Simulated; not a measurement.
**GeH6OSi: harmonic frequencies at the relaxed geometry in Python**

At which frequencies does GeH6OSi vibrate? The task is harmonic frequencies at the relaxed geometry, for GeH6OSi. SMILES: [OH][GeH2][SiH3].

All numbers are computed with an electronic-structure code, driven from Python. Level of theory: B3LYP/def2-SVP.

## (1) The structure

Bond lengths: O1–Ge2 1.733 Å, Ge2–Si3 2.297 Å, O1–H4 0.948 Å, Ge2–H5 1.568 Å, Ge2–H6 1.566 Å, Si3–H7 1.532 Å, Si3–H8 1.434 Å, Si3–H9 1.503 Å. Angles: O1–Ge2–Si3 107.7°, O1–Ge2–H5 109.4°, O1–Ge2–H6 110.5°, Si3–Ge2–H5 109.6°, Si3–Ge2–H6 110.2°, H5–Ge2–H6 109.5°, Ge2–O1–H4 105.0°, Ge2–Si3–H7 108.8°, Ge2–Si3–H8 110.5°, Ge2–Si3–H9 110.2°, H7–Si3–H8 107.4°, H7–Si3–H9 107.0°, H8–Si3–H9 112.8°.

The script holds or builds the structure itself.

## (2) The script

geh6osi_freq.py

```python
"""Vibrations of GeH6OSi."""

import argparse
import logging
import sys

import dft
from ase import Atoms
from ase.thermochemistry import IdealGasThermo
import numpy as np

logging.basicConfig(stream=sys.stdout, format="%(levelname)s:%(name)s:%(message)s")
log = logging.getLogger("dft_job")
log.setLevel(logging.INFO)

parser = argparse.ArgumentParser(description="Vibrations of GeH6OSi.")
parser.add_argument("--basis", default="def2-SVP", help="basis")
parser.add_argument("--functional", required=True, help="exchange-correlation functional")
args = parser.parse_args()

GEOMETRY = """
O    -1.65990    0.95100   -0.79770
Ge    0.04250    0.89110   -0.47730
Si    0.44450   -0.96990    0.80830
H    -1.83770    0.18520   -1.32740
H     0.82360    0.77440   -1.83170
H     0.50290    2.18200    0.28070
H     1.94680   -1.05380    1.09750
H     0.07850   -2.16030    0.09690
H    -0.25280   -0.84600    2.13370
"""


def main() -> None:
    geh6osi = dft.Crystal.molecule()
    for line in GEOMETRY.strip().splitlines():
        symbol, *xyz = line.split()
        geh6osi = geh6osi.atom(symbol, [float(v) for v in xyz])

    job = (
        geh6osi.calculation()
        .basis(gaussian=args.basis)
        .functional(args.functional)
    )
    symbols = [site.symbol for site in geh6osi.cartesian_sites]
    start = np.array([site.position_ang for site in geh6osi.cartesian_sites], dtype=float)
    report = job.relax(force_tolerance=0.003).run().report
    end = np.array(report["positions_ang"])

    log.info("bond        before    after (A)")
    for i, j in [(0, 1), (0, 3), (1, 2), (1, 4), (1, 5), (2, 6), (2, 7), (2, 8)]:
        d0, d1 = (np.linalg.norm(xyz[i] - xyz[j]) for xyz in (start, end))
        print(f"{symbols[i]}{i}-{symbols[j]}{j}".ljust(10), f"{d0:8.4f} {d1:8.4f}")

    # same settings at the minimum
    minimum = dft.Crystal.molecule()
    for symbol, xyz in zip(symbols, end):
        minimum = minimum.atom(symbol, xyz.tolist())
    vibrating = minimum.calculation()
    vibrating = vibrating.basis(gaussian=args.basis)
    vibrating = vibrating.functional(args.functional)
    vibrating = vibrating.phonons(temperatures=(100, 500, 100))
    vib = vibrating.run().report["vibrations"]
    sums = vib["harmonic_sums"]
    modes = [m["omega_inv_cm"] for m in sums["modes_at_gamma"] if m["rigid_motion"] == "no"]
    for number, w in enumerate(modes, start=1):
        log.info(f"mode {number:2d} {w:9.1f} 1/cm {w / 8065.544 * 1000:8.2f} meV")
    print("imaginary modes:", sum(w < 0 for w in modes), " zero-point energy:", round(sums["zero_point_energy_ev"], 4), "eV")
    # rigid rotor and ideal gas, symmetry number taken as one
    gas = IdealGasThermo(vib_energies=[w / 8065.544 for w in modes if w > 0], geometry="linear" if len(modes) == 3 * len(symbols) - 5 else "nonlinear",
                         atoms=Atoms(symbols, positions=end), symmetrynumber=1, spin=0.0)
    log.info(f"H(298 K) - E = {gas.get_enthalpy(298.15, verbose=False):.4f} eV")
    log.info(f"S(298 K, 1 bar) = {96485.33 * gas.get_entropy(298.15, 1e5, verbose=False):.1f} J/(mol K) with symmetry number 1")


if __name__ == "__main__":
    main()
```

## (3) What the engine is handed

The package turns the script's settings into the engine's input (first run):

```yaml
crystal:
  periodic: [false, false, false]
  atoms:
    - { symbol: O, position_ang: [-1.6599, 0.951, -0.7977] }
    - { symbol: Ge, position_ang: [0.0425, 0.8911, -0.4773] }
    - { symbol: Si, position_ang: [0.4445, -0.9699, 0.8083] }
    - { symbol: H, position_ang: [-1.8377, 0.1852, -1.3274] }
    - { symbol: H, position_ang: [0.8236, 0.7744, -1.8317] }
    - { symbol: H, position_ang: [0.5029, 2.182, 0.2807] }
    - { symbol: H, position_ang: [1.9468, -1.0538, 1.0975] }
    - { symbol: H, position_ang: [0.0785, -2.1603, 0.0969] }
    - { symbol: H, position_ang: [-0.2528, -0.846, 2.1337] }
basis:
  gaussian:
    orbitals: def2-SVP
hamiltonian:
  xc: b3lyp
relax:
  f_tol: 0.003
```

## (4) Launch

The run is started by

```
$ python geh6osi_freq.py --functional b3lyp
```

Standard output:

```text
INFO:dft_job:bond        before    after (A)
O0-Ge1       1.7333   1.8016
O0-H3        0.9480   0.9663
Ge1-Si2      2.2973   2.4084
Ge1-H4       1.5678   1.5526
Ge1-H5       1.5662   1.5407
Si2-H6       1.5322   1.4938
Si2-H7       1.4343   1.4939
Si2-H8       1.5028   1.4916
INFO:dft_job:mode  1      92.0 1/cm    11.40 meV
INFO:dft_job:mode  2     124.5 1/cm    15.43 meV
INFO:dft_job:mode  3     193.4 1/cm    23.97 meV
INFO:dft_job:mode  4     340.2 1/cm    42.17 meV
INFO:dft_job:mode  5     346.7 1/cm    42.98 meV
INFO:dft_job:mode  6     501.2 1/cm    62.14 meV
INFO:dft_job:mode  7     557.9 1/cm    69.17 meV
INFO:dft_job:mode  8     677.2 1/cm    83.97 meV
INFO:dft_job:mode  9     688.2 1/cm    85.33 meV
INFO:dft_job:mode 10     778.0 1/cm    96.46 meV
INFO:dft_job:mode 11     848.7 1/cm   105.22 meV
INFO:dft_job:mode 12     894.5 1/cm   110.90 meV
INFO:dft_job:mode 13     923.2 1/cm   114.46 meV
INFO:dft_job:mode 14     942.9 1/cm   116.90 meV
INFO:dft_job:mode 15     946.7 1/cm   117.38 meV
INFO:dft_job:mode 16    2076.8 1/cm   257.49 meV
INFO:dft_job:mode 17    2139.6 1/cm   265.28 meV
INFO:dft_job:mode 18    2208.0 1/cm   273.75 meV
INFO:dft_job:mode 19    2216.5 1/cm   274.81 meV
INFO:dft_job:mode 20    2227.3 1/cm   276.15 meV
INFO:dft_job:mode 21    3839.0 1/cm   475.98 meV
imaginary modes: 0  zero-point energy: 1.4607 eV
INFO:dft_job:H(298 K) - E = 1.6653 eV
INFO:dft_job:S(298 K, 1 bar) = 335.5 J/(mol K) with symmetry number 1
```

It took 3 min on 1 thread of Arm Neoverse V1, shared host; peak memory 0.34 GiB.

## (5) Inputs of later runs

The engine's inputs for the other runs:

Run 2, against run 1:

```diff
@@ -4,9 +4,9 @@
-    - { symbol: O, position_ang: [-1.6599, 0.951, -0.7977] }
-    - { symbol: Ge, position_ang: [0.0425, 0.8911, -0.4773] }
-    - { symbol: Si, position_ang: [0.4445, -0.9699, 0.8083] }
-    - { symbol: H, position_ang: [-1.8377, 0.1852, -1.3274] }
-    - { symbol: H, position_ang: [0.8236, 0.7744, -1.8317] }
-    - { symbol: H, position_ang: [0.5029, 2.182, 0.2807] }
-    - { symbol: H, position_ang: [1.9468, -1.0538, 1.0975] }
-    - { symbol: H, position_ang: [0.0785, -2.1603, 0.0969] }
-    - { symbol: H, position_ang: [-0.2528, -0.846, 2.1337] }
+    - { symbol: O, position_ang: [-1.6722904896316253, 1.0307662175070718, -0.8793348313844138] }
+    - { symbol: Ge, position_ang: [0.08679161906466887, 0.9038453191568488, -0.5114759073380429] }
+    - { symbol: Si, position_ang: [0.5277979996704356, -1.0185990439398598, 0.8706163863208943] }
+    - { symbol: H, position_ang: [-2.0078571531234353, 0.262462741990746, -1.359716618683391] }
+    - { symbol: H, position_ang: [0.8971853855503328, 0.8432096827898715, -1.8343693758305888] }
+    - { symbol: H, position_ang: [0.39190005998310784, 2.227064093828128, 0.2162705041235881] }
+    - { symbol: H, position_ang: [1.9921010254523481, -1.1304874033939352, 1.1437587492455565] }
+    - { symbol: H, position_ang: [0.07573032571184259, -2.258819856149646, 0.17116370960218494] }
+    - { symbol: H, position_ang: [-0.2029587726776757, -0.905741751789225, 2.166087383944214] }
@@ -18,2 +18,5 @@
-relax:
-  f_tol: 0.003
+phonons:
+  temperatures:
+    t_min: 100.0
+    t_max: 500.0
+    t_step: 100.0
```

Lines on the test bed's own set-up are left out of the output.

A comment line of the script is reworded here; the code is as run.

## (6) The engine's runs

The 2 runs, in the order started:

```csv
run,kind of run,energy from run 1 (eV),SCF cycles in all,CPU time (s)
1,relaxation,0.0000,73,38
2,phonons,0.0000,296,140
```

## (7) Path of the relaxation of run 1

The steps of the relaxation:

| step | E - E(step 1) (eV) | largest force component (eV/Å) |
| --- | --- | --- |
| 1 | 0.0000 | 2.2586 |
| 2 | -0.2349 | 0.8171 |
| 3 | -0.2575 | 0.3205 |
| 4 | -0.2744 | 0.2299 |
| 5 | -0.2779 | 0.0805 |
| 6 | -0.2784 | 0.0088 |
| 7 | -0.2786 | 0.0135 |
| 8 | -0.2787 | 0.0111 |
| 9 | -0.2787 | 0.0024 |

Step 1 is the start.

Before: Bond lengths: O1–Ge2 1.733 Å, Ge2–Si3 2.297 Å, O1–H4 0.948 Å, Ge2–H5 1.568 Å, Ge2–H6 1.566 Å, Si3–H7 1.532 Å, Si3–H8 1.434 Å, Si3–H9 1.503 Å. Angles: O1–Ge2–Si3 107.7°, O1–Ge2–H5 109.4°, O1–Ge2–H6 110.5°, Si3–Ge2–H5 109.6°, Si3–Ge2–H6 110.2°, H5–Ge2–H6 109.5°, Ge2–O1–H4 105.0°, Ge2–Si3–H7 108.8°, Ge2–Si3–H8 110.5°, Ge2–Si3–H9 110.2°, H7–Si3–H8 107.4°, H7–Si3–H9 107.0°, H8–Si3–H9 112.8°.

After: Bond lengths: O1–Ge2 1.802 Å, Ge2–Si3 2.408 Å, O1–H4 0.966 Å, Ge2–H5 1.553 Å, Ge2–H6 1.541 Å, Si3–H7 1.494 Å, Si3–H8 1.494 Å, Si3–H9 1.492 Å. Angles: O1–Ge2–Si3 110.6°, O1–Ge2–H5 109.8°, O1–Ge2–H6 103.3°, Si3–Ge2–H5 111.2°, Si3–Ge2–H6 112.2°, H5–Ge2–H6 109.4°, Ge2–O1–H4 112.6°, Ge2–Si3–H7 110.1°, Ge2–Si3–H8 109.8°, Ge2–Si3–H9 110.4°, H7–Si3–H8 108.7°, H7–Si3–H9 109.1°, H8–Si3–H9 108.7°.

## (8) Vibrations

Frequencies (cm⁻¹; negative: imaginary): 92, 124, 193, 340, 347, 501, 558, 677, 688, 778, 849, 894, 923, 943, 947, 2077, 2140, 2208, 2216, 2227, 3839.

## (9) Outcome

| quantity | value |
| --- | --- |
| runs compared | 2 |
| moves of the relaxation of run 1 | 8 |
| energy gained in run 1 | 0.279 eV |
| last largest force component of run 1 | 0.0024 eV/Å |
| highest frequency | 3839 cm⁻¹ |
| imaginary modes | 0 |
| zero-point energy | 1.461 eV |

Run 1: The relaxation took 8 moves; the largest shift is 0.190 Å, of atom 4 (H). All frequencies are real, so the geometry is a minimum. The values are harmonic; measured fundamentals also hold anharmonic shifts, mostly downward for stretches. The frequencies are harmonic and unscaled, in a modest basis. The result belongs to the one conformer reached from this start, and soft torsions count as harmonic oscillators. The entropy takes a symmetry number of 1; a symmetric molecule's is lower by R ln(sigma).
